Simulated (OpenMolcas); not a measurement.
# Ni³⁺ among point charges: CASSCF and CASPT2 levels and susceptibility

Aim: the splitting of the states of Ni³⁺ in the field of 5 point charges, its lowest levels with spin-orbit coupling and its magnetic susceptibility.

Method: state-averaged CASSCF and CASPT2, spin-orbit coupling by RASSI with atomic mean-field integrals. Code: OpenMolcas 26.06.

### Step 1. The atom as given

| Quantity | Value |
| --- | --- |
| Species | Ni³⁺ (nickel, Z = 28, 25 electrons) |
| Basis | ANO-RCC-VTZP [6s5p3d2f1g], 59 functions |
| Scalar Hamiltonian | DKH2, point nucleus |
| Inactive shells | 1s 2s 2p 3s 3p |
| Active space | 7 electrons in 5 orbitals (3d) |
| Some configurations of this space | 3d7 |
| Orbitals | optimised for each spin and parity, averaged over all roots |

Outer shells as boxes (Hund's rule):

3d7
```
3d [↑↓][↑↓][↑ ][↑ ][↑ ]
```

The ion sits among 5 point charges of -1.2 e arranged as a square pyramid (C4v), 1.88 Å from the ion, with the axial distance 2.181 Å.

Each step is its own input file, run in one work folder so that later steps find the files of earlier ones. Labels, J, g values, rates, χT and fits are worked out afterwards by a script from the matrices that RASSI stores.

### Step 2. GATEWAY and SEWARD: basis and integrals

The input, a.inp:

```
&GATEWAY
Coord
1

Ni 0.0 0.0 0.0
Basis=ANO-RCC-VTZP
Group=NoSym
NoMove
AngMom=0.0 0.0 0.0
AMFI
XField
5 Angstrom 0
1.880000 0.000000 0.000000 -1.200000
0.000000 1.880000 0.000000 -1.200000
-1.880000 0.000000 0.000000 -1.200000
0.000000 -1.880000 0.000000 -1.200000
0.000000 0.000000 2.180800 -1.200000
&SEWARD
```

Run with:

```
$ OMP_NUM_THREADS=1 MOLCAS_MEM=1689 MOLCAS_PROJECT=a pymolcas a.inp > a.log
```

Output:

```text
Basis set label: NI.ANO-RCC...6S5P3D2F1G.

      Electronic valence basis set:
      ------------------
      Associated Effective Charge  28.000000 au
      Associated Actual Charge     28.000000 au
      Nuclear Model: Point charge

      Shell  nPrim  nBasis  Cartesian Spherical Contaminant
         s      21       6        X
         p      15       5        X
         d      10       3                 X
         f       6       2                 X
         g       4       1                 X
                  Relativistic Douglas-Kroll-Hess integrals:
                    - DKH order of Hamiltonian: 2
                    - DKH order of Properties : 0
                  Atomic mean-field integrals
```

### Step 3. CASSCF: quartets, 10 roots

The input, a.inp:

```
&RASSCF
FileOrb=start.orb
Symmetry=1
Spin=4
nActEl=7 0 0
Inactive=9
Ras2=5
CIRoot=10 10 1
SDav=10
CIMx=300
Iter=120 100
PrWF=0.3
OrbListing=Nothing
MaxOrb=0
>>> COPY $Project.JobIph JOB001
```

start.orb holds the contracted functions of the basis, ordered by shell, or the orbitals of the step before.

Output, shortened:

```text
[...]
      Number of active orbitals                  5
[...]
      Spin quantum number                      1.5
[...]
      Active orbitals                            5
[...]
      Number of CSFs                            10
      Number of root(s) required                10
[...]
      Convergence after  9 iterations
[...]
      Natural orbitals and occupation numbers for root  1
      sym 1:   1.112749   1.887251   1.000000   1.887251   1.112749
      Natural orbitals and occupation numbers for root  2
      sym 1:   1.357114   1.642886   1.642886   1.357114   1.000000
      Natural orbitals and occupation numbers for root  3
      sym 1:   1.642886   1.000000   1.642886   1.357114   1.357114
::    RASSCF root number  1 Total energy:  -1521.95414034
::    RASSCF root number  2 Total energy:  -1521.95124387
::    RASSCF root number  3 Total energy:  -1521.95124387
[...]
::    RASSCF root number  7 Total energy:  -1521.93867615
::    RASSCF root number  8 Total energy:  -1521.85469136
::    RASSCF root number  9 Total energy:  -1521.85469136
::    RASSCF root number 10 Total energy:  -1521.83005734
```

### Step 4. Reference wave functions, doublets, 40 roots

The input, a.inp:

```
&RASSCF
FileOrb=start.orb
Symmetry=1
Spin=2
nActEl=7 0 0
Inactive=9
Ras2=5
CIRoot=40 40 1
SDav=40
CIMx=300
Iter=120 100
PrWF=0.3
OrbListing=Nothing
MaxOrb=0
>>> COPY $Project.JobIph JOB002
```

Output, shortened:

```text
[...]
      Number of active orbitals                  5
[...]
      Spin quantum number                      0.5
[...]
      Active orbitals                            5
[...]
      Number of CSFs                            40
      Number of root(s) required                40
[...]
      Convergence after  7 iterations
[...]
      Natural orbitals and occupation numbers for root  1
      sym 1:   1.686618   0.779637   1.686618   1.293403   1.553723
      Natural orbitals and occupation numbers for root  2
      sym 1:   1.153272   1.216578   1.630195   1.369761   1.630195
      Natural orbitals and occupation numbers for root  3
      sym 1:   1.426881   1.021497   1.444620   1.579853   1.527150
::    RASSCF root number  1 Total energy:  -1521.85383416
::    RASSCF root number  2 Total energy:  -1521.85242909
::    RASSCF root number  3 Total energy:  -1521.85022587
[...]
::    RASSCF root number 27 Total energy:  -1521.79858836
::    RASSCF root number 28 Total energy:  -1521.79858836
::    RASSCF root number 29 Total energy:  -1521.72129298
::    RASSCF root number 30 Total energy:  -1521.72129298
```

### Step 5. RASSI: spin-orbit coupling between the states

The input, a.inp:

```
&RASSI
NrOfJobIphs=2 10 40
1 2 3 4 5 6 7 8 9 10
1 2 3 4 5 6 7 8 9 10 11 12 13 14 15 16 17 18 19 20 21 22 23 24 25 26 27
28 29 30 31 32 33 34 35 36 37 38 39 40
IphNames
JOB001
JOB002
EJob
SpinOrbit
DIPRint=1.0
SOCoupling=1000.0
Subsets=2
Property=9
'ANGMOM' 1 'ANGMOM' 2 'ANGMOM' 3 'MLTPL  1' 1 'MLTPL  1' 2 'MLTPL  1' 3
'AMFI' 1 'AMFI' 2 'AMFI' 3
SOProperty=3
'ANGMOM' 1 'ANGMOM' 2 'ANGMOM' 3
```

Run with:

```
$ OMP_NUM_THREADS=1 MOLCAS_MEM=1689 MOLCAS_PROJECT=a pymolcas a.inp > a.log
```

Output:

```text
SPIN-FREE ENERGIES:
  (Shifted by EMIN (a.u.) =      -1521.9541403387)

 SF State       Relative EMIN(au)   Rel lowest level(eV)    D:o, cm**(-1)      L_eff

     1             0.0000000000        0.0000000000              0.0000         3.0
     2             0.0028964689        0.0788169332            635.7014         3.0
     3             0.0028964689        0.0788169332            635.7014         3.0
     4             0.0069816254        0.1899797064           1532.2897         3.0
     5             0.0134862213        0.3669787773           2959.8835         3.0
     6             0.0134862213        0.3669787773           2959.8835         3.0
     7             0.0154641854        0.4208019228           3393.9964         3.0
     8             0.0994489773        2.7061445323          21826.5276         1.0
     9             0.0994489773        2.7061445323          21826.5276         1.0
    11             0.1003061832        2.7294702940          22014.6626         4.0
    12             0.1017112466        2.7677040167          22323.0384         4.1
    13             0.1039144719        2.8276568316          22806.5904         4.0
    14             0.1039144719        2.8276568316          22806.5904         4.0
    15             0.1061113640        2.8874373119          23288.7525         4.0
    16             0.1081650338        2.9433205117          23739.4809         4.0
    17             0.1088918548        2.9630983208          23898.9997         4.0
    18             0.1088918548        2.9630983208          23898.9997         4.0
    19             0.1093433498        2.9753841249          23998.0914         4.0
    20             0.1239351758        3.3724479389          27200.6270         4.8
    21             0.1239351758        3.3724479389          27200.6270         4.8
    10             0.1240829974        3.3764703678          27233.0701         1.0
    22             0.1328382250        3.6147122496          29154.6205         3.9
    23             0.1353855055        3.6840272810          29713.6839         4.9
    24             0.1357132800        3.6929464816          29785.6221         2.0
    25             0.1357132800        3.6929464816          29785.6221         2.0
    26             0.1361945836        3.7060434191          29891.2560         3.3
    27             0.1405096323        3.8234618757          30838.2998         4.9
    28             0.1405096323        3.8234618757          30838.2998         4.9
    29             0.1436195370        3.9080866936          31520.8449         5.0
    30             0.1472224090        4.0061258352          32311.5839         2.1
    31             0.1474251840        4.0116436252          32356.0879         5.0
    32             0.1490581814        4.0560797469          32714.4894         4.9
    33             0.1490581814        4.0560797469          32714.4894         4.9
    34             0.1505172974        4.0957843165          33034.7284         4.9
    35             0.1540686976        4.1924228375          33814.1706         2.1
    36             0.1552711341        4.2251428018          34078.0749         2.0
    37             0.1555519823        4.2327850709          34139.7140         1.8
    38             0.1555519823        4.2327850709          34139.7140         1.8
    39             0.2328473630        6.3360995305          51104.0892         3.0
    40             0.2328473630        6.3360995305          51104.0892         3.0
Eigenvalues of complex Hamiltonian:
   -----------------------------------
  (Shifted by EMIN (a.u.) =      -1521.9541403387)

 SO State       Relative EMIN(au)   Rel lowest level(eV)    D:o, cm**(-1)     J-value

     1            -0.0037996200        0.0000000000              0.0000         4.4
     2            -0.0037996200        0.0000000000              0.0000         4.4
     3            -0.0028381299        0.0261634792            211.0227         4.1
     4            -0.0028381299        0.0261634792            211.0227         4.1
     5             0.0000578799        0.1049679202            846.6234         3.5
     6             0.0000578799        0.1049679202            846.6234         3.5
     7             0.0024200715        0.1692464293           1365.0645         3.2
     8             0.0024200715        0.1692464293           1365.0645         3.2
     9             0.0034036772        0.1960117042           1580.9410         2.9
    10             0.0034036772        0.1960117042           1580.9410         2.9
    11             0.0045608539        0.2275000853           1834.9119         2.4
    12             0.0045608539        0.2275000853           1834.9119         2.4
    13             0.0068270484        0.2891663778           2332.2841         2.3
    14             0.0068270484        0.2891663778           2332.2841         2.3
    15             0.0084468399        0.3332431523           2687.7873         2.2
    16             0.0084468399        0.3332431523           2687.7873         2.2
    17             0.0099083409        0.3730126206           3008.5497         2.0
    18             0.0099083409        0.3730126206           3008.5497         2.0
    19             0.0117822653        0.4240046995           3419.8285         2.3
    20             0.0117822653        0.4240046995           3419.8285         2.3
    21             0.0129336697        0.4553360095           3672.5326         3.0
    22             0.0129336697        0.4553360095           3672.5326         3.0
    23             0.0166765521        0.5571850295           4494.0003         1.9
    24             0.0166765521        0.5571850295           4494.0003         1.9
    25             0.0174744764        0.5788976557           4669.1245         2.0
    26             0.0174744764        0.5788976557           4669.1245         2.0
    27             0.0195889667        0.6364358667           5133.2014         1.0
    28             0.0195889667        0.6364358667           5133.2014         1.0
    29             0.0975599267        2.7581337757          22245.8492         1.2
    30             0.0975599267        2.7581337757          22245.8492         1.2
    31             0.0982199098        2.7760928302          22390.6987         1.7
    32             0.0982199098        2.7760928302          22390.6987         1.7
    33             0.0984944737        2.7835640938          22450.9585         2.4
    34             0.0984944737        2.7835640938          22450.9585         2.4
    35             0.0991063845        2.8002150356          22585.2574         1.7
    36             0.0991063845        2.8002150356          22585.2574         1.7
    37             0.1001401624        2.8283455673          22812.1454         2.6
    38             0.1001401624        2.8283455673          22812.1454         2.6
    39             0.1003577056        2.8342652171          22859.8906         1.4
    40             0.1003577056        2.8342652171          22859.8906         1.4
    41             0.1022447678        2.8856147951          23274.0529         3.8
Weights of the five most important spin-orbit-free states for each spin-orbit state.

 SO State  Total energy (au)           Spin-free states, spin, and weights
 -------------------------------------------------------------------------------------------------------
    1        -0.003800       1 1.5  0.6480    2 1.5  0.1684    3 1.5  0.1684    4 1.5  0.0109   19 0.5  0.0013
    2        -0.003800       1 1.5  0.6480    2 1.5  0.1684    3 1.5  0.1684    4 1.5  0.0109   19 0.5  0.0013
    3        -0.002838       1 1.5  0.5653    3 1.5  0.1923    2 1.5  0.1923    4 1.5  0.0420    7 1.5  0.0025
    4        -0.002838       1 1.5  0.5653    3 1.5  0.1923    2 1.5  0.1923    4 1.5  0.0420    7 1.5  0.0025
    5         0.000058       2 1.5  0.3865    3 1.5  0.3865    4 1.5  0.1386    1 1.5  0.0524    7 1.5  0.0207
    6         0.000058       2 1.5  0.3865    3 1.5  0.3865    4 1.5  0.1386    1 1.5  0.0524    7 1.5  0.0207
    7         0.002420       2 1.5  0.3638    3 1.5  0.3638    4 1.5  0.1945    1 1.5  0.0330    6 1.5  0.0196
    8         0.002420       2 1.5  0.3638    3 1.5  0.3638    4 1.5  0.1945    1 1.5  0.0330    5 1.5  0.0196
    9         0.003404       1 1.5  0.3532    3 1.5  0.2590    2 1.5  0.2590    4 1.5  0.1073    7 1.5  0.0138
   10         0.003404       1 1.5  0.3532    3 1.5  0.2590    2 1.5  0.2590    4 1.5  0.1073    7 1.5  0.0138
   11         0.004561       4 1.5  0.2677    3 1.5  0.1919    2 1.5  0.1919    1 1.5  0.1354    6 1.5  0.0870
   12         0.004561       4 1.5  0.2677    2 1.5  0.1919    3 1.5  0.1919    1 1.5  0.1354    6 1.5  0.0870
```

These steps took 11 s in all on 1 thread of Arm Neoverse V1, shared host.

States without spin-orbit coupling:

```
  state  degeneracy  E (cm-1)  free-ion L (%)
quartet           1         0          F (99)
quartet           2       636          F (99)
quartet           1      1532         F (100)
quartet           2      2960         F (100)
quartet           1      3394         F (100)
quartet           2     21827          P (99)
doublet           1     22015          G (90)
doublet           1     22323          G (94)
doublet           2     22807          G (95)
doublet           1     23289          G (97)
doublet           1     23739          G (99)
doublet           2     23899          G (96)
doublet           1     23998          G (98)
doublet           2     27201          H (89)
quartet           1     27233          P (99)
doublet           1     29155          H (58)
doublet           1     29714          H (91)
doublet           2     29786          P (62)
doublet           1     29891          P (56)
doublet           2     30838          H (96)
doublet           1     31521          H (98)
doublet           1     32312          D (96)
doublet           1     32356          H (97)
doublet           2     32714          H (95)
```

With spin-orbit coupling:

```json
{"E (cm-1)": "0.0", "Degeneracy": "2", "2S+1": "4", "g": "1.67 6.49 6.49"}
{"E (cm-1)": "211.0", "Degeneracy": "2", "2S+1": "4", "g": "1.59 1.59 4.72"}
{"E (cm-1)": "846.6", "Degeneracy": "2", "2S+1": "4", "g": "0.66 0.66 6.48"}
{"E (cm-1)": "1365", "Degeneracy": "2", "2S+1": "4", "g": "0.12 4.63 4.63"}
{"E (cm-1)": "1581", "Degeneracy": "2", "2S+1": "4", "g": "1.19 1.19 2.84"}
{"E (cm-1)": "1835", "Degeneracy": "2", "2S+1": "4", "g": "1.50 3.41 3.41"}
{"E (cm-1)": "2332", "Degeneracy": "2", "2S+1": "4", "g": "1.72 1.72 2.72"}
{"E (cm-1)": "2688", "Degeneracy": "2", "2S+1": "4", "g": "1.28 1.28 2.76"}
{"E (cm-1)": "3009", "Degeneracy": "2", "2S+1": "4", "g": "0.19 0.19 7.57"}
{"E (cm-1)": "3420", "Degeneracy": "2", "2S+1": "4", "g": "0.39 0.39 6.44"}
{"E (cm-1)": "3673", "Degeneracy": "2", "2S+1": "4", "g": "1.41 4.75 4.75"}
{"E (cm-1)": "4494", "Degeneracy": "2", "2S+1": "4", "g": "2.27 3.17 3.17"}
{"E (cm-1)": "4669", "Degeneracy": "2", "2S+1": "4", "g": "0.14 0.14 3.70"}
{"E (cm-1)": "5133", "Degeneracy": "2", "2S+1": "4", "g": "0.64 1.82 1.82"}
{"E (cm-1)": "22246", "Degeneracy": "2", "2S+1": "4", "g": "0.04 0.04 7.99"}
{"E (cm-1)": "22391", "Degeneracy": "2", "2S+1": "4", "g": "0.04 0.04 3.98"}
{"E (cm-1)": "22451", "Degeneracy": "2", "2S+1": "2", "g": "3.00 3.00 4.29"}
{"E (cm-1)": "22585", "Degeneracy": "2", "2S+1": "4", "g": "1.09 1.36 1.36"}
{"E (cm-1)": "22812", "Degeneracy": "2", "2S+1": "2", "g": "1.88 2.83 2.83"}
{"E (cm-1)": "22860", "Degeneracy": "2", "2S+1": "4", "g": "1.54 1.54 3.78"}
{"E (cm-1)": "23274", "Degeneracy": "2", "2S+1": "2", "g": "3.05 3.60 3.60"}
{"E (cm-1)": "23936", "Degeneracy": "2", "2S+1": "2", "g": "0.14 0.14 6.40"}
{"E (cm-1)": "24079", "Degeneracy": "2", "2S+1": "2", "g": "1.28 3.34 3.34"}
{"E (cm-1)": "24313", "Degeneracy": "2", "2S+1": "2", "g": "0.59 5.11 5.11"}
```

The table of states holds 24 of 37 computed; the rest, higher up, is left out. Principal g values are given for doublets only; a zero marks a field direction without first-order Zeeman splitting.

Powder χT (cm³ K/mol): 2.75 at 2 K, 2.80 at 5 K, 2.88 at 10 K, 3.04 at 20 K, 3.51 at 50 K, 4.11 at 100 K, 4.42 at 150 K, 4.58 at 200 K, 4.68 at 250 K, 4.75 at 300 K.

Orbitals of the lowest block (energies include the constant potential of the surroundings):

```csv
shell,space,energy (hartree),mean occupation,⟨r²⟩ (bohr²)
1s,inactive,-308.6231,2.000,0.00389
2s,inactive,-38.4861,2.000,0.0700
2p,inactive,-32.9493,6.000,0.0566
3s,inactive,-4.8160,2.000,0.624
3p,inactive,-3.1062,6.000,0.698
3d,RAS2,,7.000,0.990
```

(Part 1 of 2 ends here.)
